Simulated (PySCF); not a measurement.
# C2H9BOSi: core binding energies at several levels of theory

How much do the core binding energies of C2H9BOSi (`CBOC[SiH3]`) depend on the level of theory, and what does each level cost?

The runs use PySCF 2.14.0, with density-fitted response routines of our own; the level of theory stands in each step. All values are computed, except where a source is named. Atoms count from 0, in the outputs and in this text.

### Step 1. The molecule as given

14 atoms, charge 0, multiplicity 1; geometry from: GFN2-xTB. The atoms were then displaced at random by about 0.01 Å, so the start is not that level's minimum.

Bonds of the start (Å): C0–B1 1.60, B1–O2 1.31, O2–C3 1.44, C3–Si4 1.89, C0–H5 1.12, C0–H6 1.08, C0–H7 1.07, B1–H8 1.18, C3–H9 1.09, C3–H10 1.13, Si4–H11 1.47, Si4–H12 1.47, Si4–H13 1.46.

### Step 2. Relaxing the molecule at PBE0-D3(BJ)/def2-SVP

Job settings and geometry (Å):

```
{"job": {"xc": "PBE0", "basis": "def2-SVP", "d3": "d3bj", "grid": 1, "shake": 0.01, "kind": "geom"}, "charge": 0, "multiplicity": 1}
C     -1.971880    -0.112650    -0.247650
B     -1.096780     1.172290     0.112800
O      0.068850     1.110430     0.706670
C      0.787520    -0.075240     1.095720
Si     2.026880    -0.524910    -0.262700
H     -2.926690     0.197440    -0.739000
H     -2.241260    -0.661820     0.639410
H     -1.450220    -0.764840    -0.922780
H     -1.438800     2.281500    -0.102460
H      1.242620     0.127420     2.064960
H      0.030460    -0.890910     1.274630
H      2.942520     0.615380    -0.414840
H      1.291250    -0.772580    -1.513810
H      2.728400    -1.716580     0.191790
```

Run with:

```console
$ OMP_NUM_THREADS=1 python probes_run.py task.json out
```

This one command runs all jobs of the session in turn.

Output:

```text
step   0  E = -470.65523308  max force = 0.045226
step   1  E = -470.66140194  max force = 0.008729
step   2  E = -470.66171492  max force = 0.003483
step   3  E = -470.66160206  max force = 0.004859
step   4  E = -470.66177149  max force = 0.002081
step   5  E = -470.66180964  max force = 0.000611
step   6  E = -470.66182665  max force = 0.000489
step   7  E = -470.66184833  max force = 0.000600
step   8  E = -470.66185907  max force = 0.000528
step   9  E = -470.66186539  max force = 0.000201
optimisation converged
```

Wall time 72 s (1 thread of Arm Neoverse N1, shared host); peak memory 0.51 GiB.

Along the way: (the energy doesn't fall at every step)

```csv
step,energy from step 0 (eV),largest force component (eV/Å)
0,0.0000,2.3256
1,-0.1679,0.4489
2,-0.1764,0.1791
3,-0.1733,0.2499
4,-0.1779,0.1070
5,-0.1790,0.0314
6,-0.1794,0.0251
7,-0.1800,0.0309
8,-0.1803,0.0272
9,-0.1805,0.0103
```

Close pairs (by a distance rule), those that changed most:

```csv
bond,before (Å),after (Å),change (Å)
B1–O2,1.310,1.353,+0.043
Si4–H13,1.456,1.495,+0.040
B1–H8,1.181,1.213,+0.032
C0–H7,1.074,1.104,+0.030
C0–H6,1.078,1.105,+0.028
O2–C3,1.440,1.413,-0.027
C3–H10,1.127,1.104,-0.023
Si4–H12,1.472,1.494,+0.022
```

The next job starts from the end point, and lists it.

```csv
at the end point,value
point group (found at 0.08 Å tolerance),C1
"rotational constants (GHz, main isotopes)","7.216, 2.055, 1.842"
dipole moment (D),1.82
```

### Step 3. Core-electron binding energies: SCAN, X2C

Job settings and geometry (Å):

```
{"job": {"kind": "xps"}, "charge": 0, "multiplicity": 1}
C     -1.944654    -0.056138    -0.210562
B     -1.140817     1.207564     0.275066
O      0.044242     1.130096     0.923038
C      0.715560    -0.076992     1.221095
Si     2.050426    -0.456575    -0.080507
H     -2.855432     0.213346    -0.762394
H     -2.247973    -0.679510     0.649949
H     -1.330962    -0.704933    -0.859143
H     -1.531788     2.343858     0.110782
H      1.201894     0.039686     2.204126
H      0.017800    -0.928226     1.309928
H      3.030621     0.666286    -0.145064
H      1.412898    -0.629681    -1.420520
H      2.757659    -1.717908     0.300081
```

Method: delta-SCF UKS SCAN, pcX-2 on the ionised atom, pcseg-1 elsewhere, spin-free X2C.

Output:

```text
ground state, core basis on atom 0 (C), 150 functions
  cycle   1  E = -471.64938753  |g| = 6.22e-01
  cycle   2  E = -471.48506742  |g| = 1.09e+00
  cycle   3  E = -471.72692676  |g| = 2.00e-01
  cycle   4  E = -471.73532919  |g| = 4.55e-02
  cycle   5  E = -471.73581658  |g| = 8.26e-03
  cycle   6  E = -471.73583205  |g| = 2.34e-03
  cycle   7  E = -471.73583456  |g| = 1.21e-03
  cycle   8  E = -471.73583409  |g| = 3.15e-04
  E(ground) = -471.77547747 Eh
hole in C 1s of atom 0
  cycle   1  E = -460.51626387  |g| = 1.50e+00
  cycle   2  E = -460.00439122  |g| = 1.70e+00
  cycle   3  E = -461.00737521  |g| = 4.04e-01
  cycle   4  E = -461.00959415  |g| = 3.97e-01
  cycle   5  E = -461.07248050  |g| = 4.27e-02
  cycle   6  E = -461.07310209  |g| = 8.65e-03
  cycle   7  E = -461.07311787  |g| = 7.41e-03
  cycle   8  E = -461.07314762  |g| = 1.31e-03
  cycle   9  E = -461.07314948  |g| = 5.61e-04
  cycle  10  E = -461.07315039  |g| = 2.32e-04
  E(ion) = -461.11114603 Eh   <S^2> = 0.7659   hole on atom = 1.000   binding energy = 290.191 eV
ground state, core basis on atom 1 (B), 150 functions
  cycle   1  E = -471.73187592  |g| = 5.15e-02
  cycle   2  E = -471.73168465  |g| = 4.09e-02
  cycle   3  E = -471.73193454  |g| = 2.62e-02
  cycle   4  E = -471.73206059  |g| = 8.19e-03
  cycle   5  E = -471.73207525  |g| = 6.87e-04
  cycle   6  E = -471.73207618  |g| = 2.11e-04
  E(ground) = -471.77297867 Eh
hole in B 1s of atom 1
  cycle   1  E = -464.11841274  |g| = 1.17e+00
  cycle   2  E = -461.97790939  |g| = 1.89e+00
  cycle   3  E = -464.34990806  |g| = 4.98e-01
  cycle   4  E = -464.49646408  |g| = 2.52e-01
  cycle   5  E = -464.49783600  |g| = 2.52e-01
  cycle   6  E = -464.52341274  |g| = 3.19e-02
  cycle   7  E = -464.52401360  |g| = 1.82e-02
  cycle   8  E = -464.52425861  |g| = 7.78e-03
  cycle   9  E = -464.52434688  |g| = 5.95e-03
  cycle  10  E = -464.52440461  |g| = 3.85e-03
  cycle  11  E = -464.52442883  |g| = 1.76e-03
  cycle  12  E = -464.52443203  |g| = 5.29e-04
  cycle  13  E = -464.52443284  |g| = 2.01e-04
  E(ion) = -464.56443487 Eh   <S^2> = 0.8342   hole on atom = 1.000   binding energy = 196.154 eV
ground state, core basis on atom 2 (O), 150 functions
  cycle   1  E = -471.76606394  |g| = 1.05e-01
  cycle   2  E = -471.76421777  |g| = 1.15e-01
  cycle   3  E = -471.76601265  |g| = 5.67e-02
  cycle   4  E = -471.76658425  |g| = 3.09e-03
  cycle   5  E = -471.76658503  |g| = 8.86e-04
  cycle   6  E = -471.76658667  |g| = 1.54e-04
  E(ground) = -471.80389355 Eh
hole in O 1s of atom 2
  cycle   1  E = -451.14161886  |g| = 2.23e+00
  cycle   2  E = -450.44826353  |g| = 2.32e+00
  cycle   3  E = -451.89003138  |g| = 4.60e-01
  cycle   4  E = -451.95131492  |g| = 1.91e-01
  cycle   5  E = -451.97046455  |g| = 5.81e-02
  cycle   6  E = -451.97197205  |g| = 9.21e-03
  cycle   7  E = -451.97201761  |g| = 3.15e-03
  cycle   8  E = -451.97202125  |g| = 1.27e-03
  cycle   9  E = -451.97202317  |g| = 3.87e-04
  E(ion) = -452.00943703 Eh   <S^2> = 0.7623   hole on atom = 1.000   binding energy = 538.635 eV
ground state, core basis on atom 3 (C), 150 functions
  cycle   1  E = -471.73876939  |g| = 9.64e-02
  cycle   2  E = -471.73507175  |g| = 1.60e-01
  cycle   3  E = -471.73983369  |g| = 1.98e-02
  cycle   4  E = -471.73991278  |g| = 3.11e-03
  cycle   5  E = -471.73991514  |g| = 6.48e-04
  cycle   6  E = -471.73991504  |g| = 1.21e-04
  E(ground) = -471.77889226 Eh
hole in C 1s of atom 3
  cycle   1  E = -460.44059819  |g| = 1.51e+00
  cycle   2  E = -458.57781393  |g| = 2.39e+00
  cycle   3  E = -460.84811090  |g| = 5.94e-01
  cycle   4  E = -460.93722160  |g| = 4.45e-01
  cycle   5  E = -461.00756761  |g| = 1.12e-01
  cycle   6  E = -461.01226719  |g| = 2.83e-02
  cycle   7  E = -461.01270393  |g| = 7.02e-03
  cycle   8  E = -461.01273859  |g| = 3.18e-03
  cycle   9  E = -461.01274708  |g| = 1.76e-03
  cycle  10  E = -461.01275108  |g| = 6.57e-04
  cycle  11  E = -461.01275185  |g| = 1.70e-04
  E(ion) = -461.05146403 Eh   <S^2> = 0.7745   hole on atom = 1.000   binding energy = 291.908 eV
ground state, core basis on atom 4 (Si), 161 functions
  cycle   1  E = -471.83017213  |g| = 2.87e-01
  cycle   2  E = -471.83023579  |g| = 3.49e-02
  cycle   3  E = -471.83015754  |g| = 3.31e-02
  cycle   4  E = -471.83029844  |g| = 1.43e-02
  cycle   5  E = -471.83033585  |g| = 1.76e-03
  cycle   6  E = -471.83033624  |g| = 3.04e-04
  E(ground) = -471.82850918 Eh
hole in Si 1s of atom 4
  cycle   1  E = -402.90278879  |g| = 4.35e+00
  cycle   2  E = -402.99844532  |g| = 2.12e+00
  cycle   3  E = -403.66188756  |g| = 7.10e-01
  cycle   4  E = -403.91274972  |g| = 3.28e-01
  cycle   5  E = -403.94766613  |g| = 1.73e-01
  cycle   6  E = -403.95945506  |g| = 2.42e-02
  cycle   7  E = -403.95964029  |g| = 1.15e-02
  cycle   8  E = -403.95970696  |g| = 3.66e-03
  cycle   9  E = -403.95971364  |g| = 9.50e-04
  cycle  10  E = -403.95971468  |g| = 3.32e-04
  E(ion) = -403.96609521 Eh   <S^2> = 0.7525   hole on atom = 1.000   binding energy = 1846.630 eV
hole in Si 2p of atom 4
  cycle   1  E = -467.56053969  |g| = 1.23e+00
  cycle   2  E = -467.48947519  |g| = 1.04e+00
  cycle   3  E = -467.85210235  |g| = 2.32e-01
  cycle   4  E = -467.87381526  |g| = 1.43e-01
  cycle   5  E = -467.88081840  |g| = 4.95e-02
  cycle   6  E = -467.88190482  |g| = 8.03e-03
  cycle   7  E = -467.88193211  |g| = 3.59e-03
  cycle   8  E = -467.88193965  |g| = 8.99e-04
  cycle   9  E = -467.88193921  |g| = 2.36e-04
  E(ion) = -467.89188420 Eh   <S^2> = 0.7522   hole on atom = 1.002   binding energy = 107.121 eV
  2p3/2 = 106.908 eV   2p1/2 = 107.531 eV
```

Wall time 63 s (1 thread of Arm Neoverse N1, shared host); peak memory 0.62 GiB.

The holes in one table. −ε is the ground-state orbital energy:

```csv
hole,stands for,environment,ΔSCF (eV; 2p as the shell's mean),−ε (eV),⟨S²⟩
C1s on C0,C0,methyl carbon bonded to B,290.19,272.9,0.766
B1s on B1,B1,"boron bonded to C, O, H",196.15,180.3,0.834
O1s on O2,O2,"oxygen bonded to C, B",538.63,517.2,0.762
C1s on C3,C3,sp3 CH2 bonded to O and Si,291.91,275.1,0.775
Si1s on Si4,Si4,"silicon bonded to C, 3 H",1846.63,1793.4,0.753
Si2p on Si4,Si4,"silicon bonded to C, 3 H",107.12,96.3,0.752
```

With the spin-orbit splitting: Si4 2p3/2 106.91, 2p1/2 107.53 eV. The table gives each 2p level as the mean over the whole 2p shell (two parts 2p3/2, one part 2p1/2), which differs a little from the single hole in the log.

### Step 4. Core holes by ΔSCF: B3LYP, X2C

Same as in step 3 but for these lines:

```diff
@@ -1,2 +1,2 @@
-{"job": {"kind": "xps"}, "charge": 0, "multiplicity": 1}
+{"job": {"kind": "xps", "xc": "B3LYP"}, "charge": 0, "multiplicity": 1}
 C     -1.944654    -0.056138    -0.210562
```

With the program's defaults for keys left out, this is: delta-SCF UKS B3LYP, pcX-2 on the ionised atom, pcseg-1 elsewhere, spin-free X2C.

Output:

```text
ground state, core basis on atom 0 (C), 150 functions
  cycle   1  E = -471.78581025  |g| = 6.06e-01
  cycle   2  E = -471.66706769  |g| = 9.90e-01
  cycle   3  E = -471.86021170  |g| = 1.38e-01
  cycle   4  E = -471.86401474  |g| = 3.92e-02
  cycle   5  E = -471.86437006  |g| = 5.40e-03
  cycle   6  E = -471.86437718  |g| = 9.52e-04
  cycle   7  E = -471.86437646  |g| = 1.94e-04
  E(ground) = -471.86396383 Eh
hole in C 1s of atom 0
  cycle   1  E = -460.64748401  |g| = 1.51e+00
  cycle   2  E = -460.26715049  |g| = 1.63e+00
  cycle   3  E = -461.16036980  |g| = 3.02e-01
  cycle   4  E = -461.17139078  |g| = 2.55e-01
  cycle   5  E = -461.19624993  |g| = 2.18e-02
  cycle   6  E = -461.19644657  |g| = 3.86e-03
  cycle   7  E = -461.19645436  |g| = 2.29e-03
  cycle   8  E = -461.19645889  |g| = 7.37e-04
  cycle   9  E = -461.19645906  |g| = 2.54e-04
  E(ion) = -461.19600868 Eh   <S^2> = 0.7591   hole on atom = 1.000   binding energy = 290.290 eV
ground state, core basis on atom 1 (B), 150 functions
  cycle   1  E = -471.86211911  |g| = 3.35e-02
  cycle   2  E = -471.86212530  |g| = 1.33e-02
  cycle   3  E = -471.86212979  |g| = 1.33e-02
  cycle   4  E = -471.86216257  |g| = 2.89e-03
  cycle   5  E = -471.86216431  |g| = 1.66e-04
  E(ground) = -471.86186637 Eh
hole in B 1s of atom 1
  cycle   1  E = -464.23073621  |g| = 1.17e+00
  cycle   2  E = -462.25283051  |g| = 1.83e+00
  cycle   3  E = -464.48570017  |g| = 4.68e-01
  cycle   4  E = -464.62358230  |g| = 1.88e-01
  cycle   5  E = -464.62595175  |g| = 1.96e-01
  cycle   6  E = -464.64024127  |g| = 2.16e-02
  cycle   7  E = -464.64050500  |g| = 1.15e-02
  cycle   8  E = -464.64059489  |g| = 4.34e-03
  cycle   9  E = -464.64062767  |g| = 2.04e-03
  cycle  10  E = -464.64064433  |g| = 1.17e-03
  cycle  11  E = -464.64064783  |g| = 4.89e-04
  E(ion) = -464.64032162 Eh   <S^2> = 0.7788   hole on atom = 1.000   binding energy = 196.508 eV
ground state, core basis on atom 2 (O), 150 functions
  cycle   1  E = -471.89291119  |g| = 6.90e-02
  cycle   2  E = -471.89263068  |g| = 5.00e-02
  cycle   3  E = -471.89282634  |g| = 3.78e-02
  cycle   4  E = -471.89306556  |g| = 2.88e-03
  cycle   5  E = -471.89306746  |g| = 3.04e-04
  E(ground) = -471.89277173 Eh
hole in O 1s of atom 2
  cycle   1  E = -451.28208039  |g| = 2.24e+00
  cycle   2  E = -450.82540211  |g| = 2.23e+00
  cycle   3  E = -452.07026674  |g| = 3.37e-01
  cycle   4  E = -452.10291045  |g| = 9.79e-02
  cycle   5  E = -452.10727427  |g| = 3.19e-02
  cycle   6  E = -452.10774452  |g| = 3.40e-03
  cycle   7  E = -452.10775083  |g| = 8.55e-04
  cycle   8  E = -452.10775129  |g| = 3.53e-04
  E(ion) = -452.10740954 Eh   <S^2> = 0.7571   hole on atom = 1.000   binding energy = 538.387 eV
ground state, core basis on atom 3 (C), 150 functions
  cycle   1  E = -471.86671545  |g| = 6.61e-02
  cycle   2  E = -471.86569423  |g| = 9.19e-02
  cycle   3  E = -471.86717455  |g| = 1.43e-02
  cycle   4  E = -471.86720689  |g| = 5.83e-03
  cycle   5  E = -471.86721570  |g| = 3.06e-04
  E(ground) = -471.86676654 Eh
hole in C 1s of atom 3
  cycle   1  E = -460.57277440  |g| = 1.51e+00
  cycle   2  E = -459.32739594  |g| = 2.17e+00
  cycle   3  E = -461.07096854  |g| = 3.81e-01
  cycle   4  E = -461.11512822  |g| = 2.47e-01
  cycle   5  E = -461.13691838  |g| = 7.41e-02
  cycle   6  E = -461.13893531  |g| = 1.42e-02
  cycle   7  E = -461.13904150  |g| = 3.21e-03
  cycle   8  E = -461.13904753  |g| = 1.48e-03
  cycle   9  E = -461.13904992  |g| = 5.70e-04
  cycle  10  E = -461.13905051  |g| = 1.52e-04
  E(ion) = -461.13861952 Eh   <S^2> = 0.7618   hole on atom = 1.000   binding energy = 291.928 eV
ground state, core basis on atom 4 (Si), 161 functions
  cycle   1  E = -471.93105349  |g| = 1.64e-01
  cycle   2  E = -471.93113494  |g| = 3.61e-02
  cycle   3  E = -471.93116337  |g| = 2.34e-02
  cycle   4  E = -471.93124604  |g| = 8.65e-03
  cycle   5  E = -471.93126246  |g| = 1.39e-03
  cycle   6  E = -471.93126300  |g| = 2.22e-04
  E(ground) = -471.93108338 Eh
hole in Si 1s of atom 4
  cycle   1  E = -403.04110629  |g| = 4.39e+00
  cycle   2  E = -403.44788080  |g| = 1.97e+00
  cycle   3  E = -403.98640691  |g| = 5.17e-01
  cycle   4  E = -404.09214003  |g| = 2.35e-01
  cycle   5  E = -404.11386409  |g| = 9.76e-02
  cycle   6  E = -404.11764104  |g| = 9.34e-03
  cycle   7  E = -404.11767004  |g| = 5.35e-03
  cycle   8  E = -404.11768483  |g| = 7.45e-04
  cycle   9  E = -404.11768490  |g| = 2.21e-04
  E(ion) = -404.11750621 Eh   <S^2> = 0.7519   hole on atom = 1.000   binding energy = 1845.301 eV
hole in Si 2p of atom 4
  cycle   1  E = -467.66878585  |g| = 1.22e+00
  cycle   2  E = -467.72245899  |g| = 9.36e-01
  cycle   3  E = -467.98441909  |g| = 1.39e-01
  cycle   4  E = -467.99121874  |g| = 9.59e-02
  cycle   5  E = -467.99451640  |g| = 2.88e-02
  cycle   6  E = -467.99487773  |g| = 3.90e-03
  cycle   7  E = -467.99488545  |g| = 1.25e-03
  cycle   8  E = -467.99488593  |g| = 4.61e-04
  E(ion) = -467.99471390 Eh   <S^2> = 0.7524   hole on atom = 1.002   binding energy = 107.114 eV
  2p3/2 = 106.903 eV   2p1/2 = 107.521 eV
```

Run time: 68 s. Hardware: 1 thread of Arm Neoverse N1, shared host; peak memory 0.69 GiB.

The holes in one table. −ε is the ground-state orbital energy:

```csv
hole,stands for,environment,ΔSCF (eV; 2p as the shell's mean),−ε (eV),⟨S²⟩
C1s on C0,C0,methyl carbon bonded to B,290.29,276.3,0.759
B1s on B1,B1,"boron bonded to C, O, H",196.51,183.9,0.779
O1s on O2,O2,"oxygen bonded to C, B",538.39,521.5,0.757
C1s on C3,C3,sp3 CH2 bonded to O and Si,291.93,278.4,0.762
Si1s on Si4,Si4,"silicon bonded to C, 3 H",1845.30,1803.0,0.752
Si2p on Si4,Si4,"silicon bonded to C, 3 H",107.11,98.9,0.752
```

With the spin-orbit splitting: Si4 2p3/2 106.90, 2p1/2 107.52 eV. The table gives each 2p level as the mean over the whole 2p shell (two parts 2p3/2, one part 2p1/2), which differs a little from the single hole in the log.

### Step 5. Core holes by ΔSCF: PBE0, X2C

Same as in step 4 but for these lines:

```diff
@@ -1,2 +1,2 @@
-{"job": {"kind": "xps", "xc": "B3LYP"}, "charge": 0, "multiplicity": 1}
+{"job": {"kind": "xps", "xc": "PBE0"}, "charge": 0, "multiplicity": 1}
 C     -1.944654    -0.056138    -0.210562
```

Method: delta-SCF UKS PBE0, pcX-2 on the ionised atom, pcseg-1 elsewhere, spin-free X2C.

Output:

```text
ground state, core basis on atom 0 (C), 150 functions
  cycle   1  E = -471.42001908  |g| = 5.37e-01
  cycle   2  E = -471.35344244  |g| = 8.04e-01
  cycle   3  E = -471.47966853  |g| = 1.07e-01
  cycle   4  E = -471.48188900  |g| = 3.19e-02
  cycle   5  E = -471.48212677  |g| = 4.12e-03
  cycle   6  E = -471.48213110  |g| = 7.79e-04
  cycle   7  E = -471.48213026  |g| = 2.41e-04
  E(ground) = -471.48182736 Eh
hole in C 1s of atom 0
  cycle   1  E = -460.28598217  |g| = 1.51e+00
  cycle   2  E = -460.03133110  |g| = 1.51e+00
  cycle   3  E = -460.80349245  |g| = 2.79e-01
  cycle   4  E = -460.81736444  |g| = 2.11e-01
  cycle   5  E = -460.83436345  |g| = 1.86e-02
  cycle   6  E = -460.83451508  |g| = 3.34e-03
  cycle   7  E = -460.83452224  |g| = 2.12e-03
  cycle   8  E = -460.83452640  |g| = 7.75e-04
  cycle   9  E = -460.83452644  |g| = 2.22e-04
  E(ion) = -460.83418966 Eh   <S^2> = 0.7620   hole on atom = 1.000   binding energy = 289.737 eV
ground state, core basis on atom 1 (B), 150 functions
  cycle   1  E = -471.47976883  |g| = 4.58e-02
  cycle   2  E = -471.47978169  |g| = 1.16e-02
  cycle   3  E = -471.47978434  |g| = 1.14e-02
  cycle   4  E = -471.47981092  |g| = 2.53e-03
  cycle   5  E = -471.47981176  |g| = 2.02e-04
  E(ground) = -471.47960919 Eh
hole in B 1s of atom 1
  cycle   1  E = -463.87431186  |g| = 1.17e+00
  cycle   2  E = -462.12889402  |g| = 1.75e+00
  cycle   3  E = -464.14146107  |g| = 4.44e-01
  cycle   4  E = -464.27216275  |g| = 1.41e-01
  cycle   5  E = -464.27287691  |g| = 1.63e-01
  cycle   6  E = -464.28258542  |g| = 2.00e-02
  cycle   7  E = -464.28285502  |g| = 1.21e-02
  cycle   8  E = -464.28298159  |g| = 5.46e-03
  cycle   9  E = -464.28306886  |g| = 2.85e-03
  cycle  10  E = -464.28311340  |g| = 1.37e-03
  cycle  11  E = -464.28311826  |g| = 4.87e-04
  E(ion) = -464.28289357 Eh   <S^2> = 0.8013   hole on atom = 1.000   binding energy = 195.833 eV
ground state, core basis on atom 2 (O), 150 functions
  cycle   1  E = -471.51188494  |g| = 9.15e-02
  cycle   2  E = -471.51168687  |g| = 4.36e-02
  cycle   3  E = -471.51164343  |g| = 4.70e-02
  cycle   4  E = -471.51202211  |g| = 1.85e-03
  cycle   5  E = -471.51202454  |g| = 3.18e-04
  E(ground) = -471.51181917 Eh
hole in O 1s of atom 2
  cycle   1  E = -450.91487571  |g| = 2.24e+00
  cycle   2  E = -450.59491388  |g| = 2.12e+00
  cycle   3  E = -451.71147675  |g| = 3.14e-01
  cycle   4  E = -451.74033326  |g| = 8.00e-02
  cycle   5  E = -451.74316363  |g| = 2.55e-02
  cycle   6  E = -451.74346567  |g| = 2.99e-03
  cycle   7  E = -451.74347122  |g| = 9.07e-04
  cycle   8  E = -451.74347254  |g| = 3.68e-04
  E(ion) = -451.74321890 Eh   <S^2> = 0.7585   hole on atom = 1.000   binding energy = 537.931 eV
ground state, core basis on atom 3 (C), 150 functions
  cycle   1  E = -471.48518315  |g| = 8.18e-02
  cycle   2  E = -471.48413287  |g| = 9.62e-02
  cycle   3  E = -471.48572236  |g| = 2.10e-02
  cycle   4  E = -471.48579942  |g| = 4.88e-03
  cycle   5  E = -471.48580548  |g| = 2.98e-04
  E(ground) = -471.48546543 Eh
hole in C 1s of atom 3
  cycle   1  E = -460.21118130  |g| = 1.51e+00
  cycle   2  E = -459.27256035  |g| = 1.98e+00
  cycle   3  E = -460.72287813  |g| = 3.39e-01
  cycle   4  E = -460.76598396  |g| = 1.63e-01
  cycle   5  E = -460.77543148  |g| = 6.35e-02
  cycle   6  E = -460.77690699  |g| = 1.14e-02
  cycle   7  E = -460.77697616  |g| = 2.83e-03
  cycle   8  E = -460.77698378  |g| = 1.41e-03
  cycle   9  E = -460.77698585  |g| = 5.97e-04
  cycle  10  E = -460.77698603  |g| = 1.47e-04
  E(ion) = -460.77666056 Eh   <S^2> = 0.7658   hole on atom = 1.000   binding energy = 291.401 eV
ground state, core basis on atom 4 (Si), 161 functions
  cycle   1  E = -471.54838719  |g| = 2.08e-01
  cycle   2  E = -471.54842656  |g| = 2.85e-02
  cycle   3  E = -471.54840452  |g| = 2.53e-02
  cycle   4  E = -471.54853373  |g| = 6.11e-03
  cycle   5  E = -471.54854076  |g| = 1.26e-03
  cycle   6  E = -471.54854027  |g| = 1.32e-04
  E(ground) = -471.54842548 Eh
hole in Si 1s of atom 4
  cycle   1  E = -402.69083604  |g| = 4.38e+00
  cycle   2  E = -403.20820365  |g| = 1.83e+00
  cycle   3  E = -403.67364913  |g| = 4.42e-01
  cycle   4  E = -403.75049579  |g| = 1.90e-01
  cycle   5  E = -403.76510266  |g| = 7.45e-02
  cycle   6  E = -403.76729642  |g| = 7.02e-03
  cycle   7  E = -403.76731494  |g| = 3.71e-03
  cycle   8  E = -403.76732128  |g| = 5.94e-04
  cycle   9  E = -403.76732172  |g| = 2.09e-04
  E(ion) = -403.76721230 Eh   <S^2> = 0.7520   hole on atom = 1.000   binding energy = 1844.421 eV
hole in Si 2p of atom 4
  cycle   1  E = -467.30020769  |g| = 1.22e+00
  cycle   2  E = -467.40014020  |g| = 8.59e-01
  cycle   3  E = -467.61777711  |g| = 1.19e-01
  cycle   4  E = -467.62300262  |g| = 7.89e-02
  cycle   5  E = -467.62526899  |g| = 2.41e-02
  cycle   6  E = -467.62551885  |g| = 3.01e-03
  cycle   7  E = -467.62552383  |g| = 1.17e-03
  cycle   8  E = -467.62552489  |g| = 4.57e-04
  E(ion) = -467.62541826 Eh   <S^2> = 0.7530   hole on atom = 1.002   binding energy = 106.750 eV
  2p3/2 = 106.540 eV   2p1/2 = 107.156 eV
```

Run time: 65 s. Hardware: 1 thread of Arm Neoverse N1, shared host; peak memory 0.7 GiB.

The holes in one table. −ε is the ground-state orbital energy:

```csv
hole,stands for,environment,ΔSCF (eV; 2p as the shell's mean),−ε (eV),⟨S²⟩
C1s on C0,C0,methyl carbon bonded to B,289.74,277.7,0.762
B1s on B1,B1,"boron bonded to C, O, H",195.83,184.9,0.801
O1s on O2,O2,"oxygen bonded to C, B",537.93,523.7,0.758
C1s on C3,C3,sp3 CH2 bonded to O and Si,291.40,279.8,0.766
Si1s on Si4,Si4,"silicon bonded to C, 3 H",1844.42,1806.7,0.752
Si2p on Si4,Si4,"silicon bonded to C, 3 H",106.75,99.6,0.753
```

With the spin-orbit splitting: Si4 2p3/2 106.54, 2p1/2 107.16 eV. The table gives each 2p level as the mean over the whole 2p shell (two parts 2p3/2, one part 2p1/2), which differs a little from the single hole in the log.

(Part 1 of 3 ends here.)
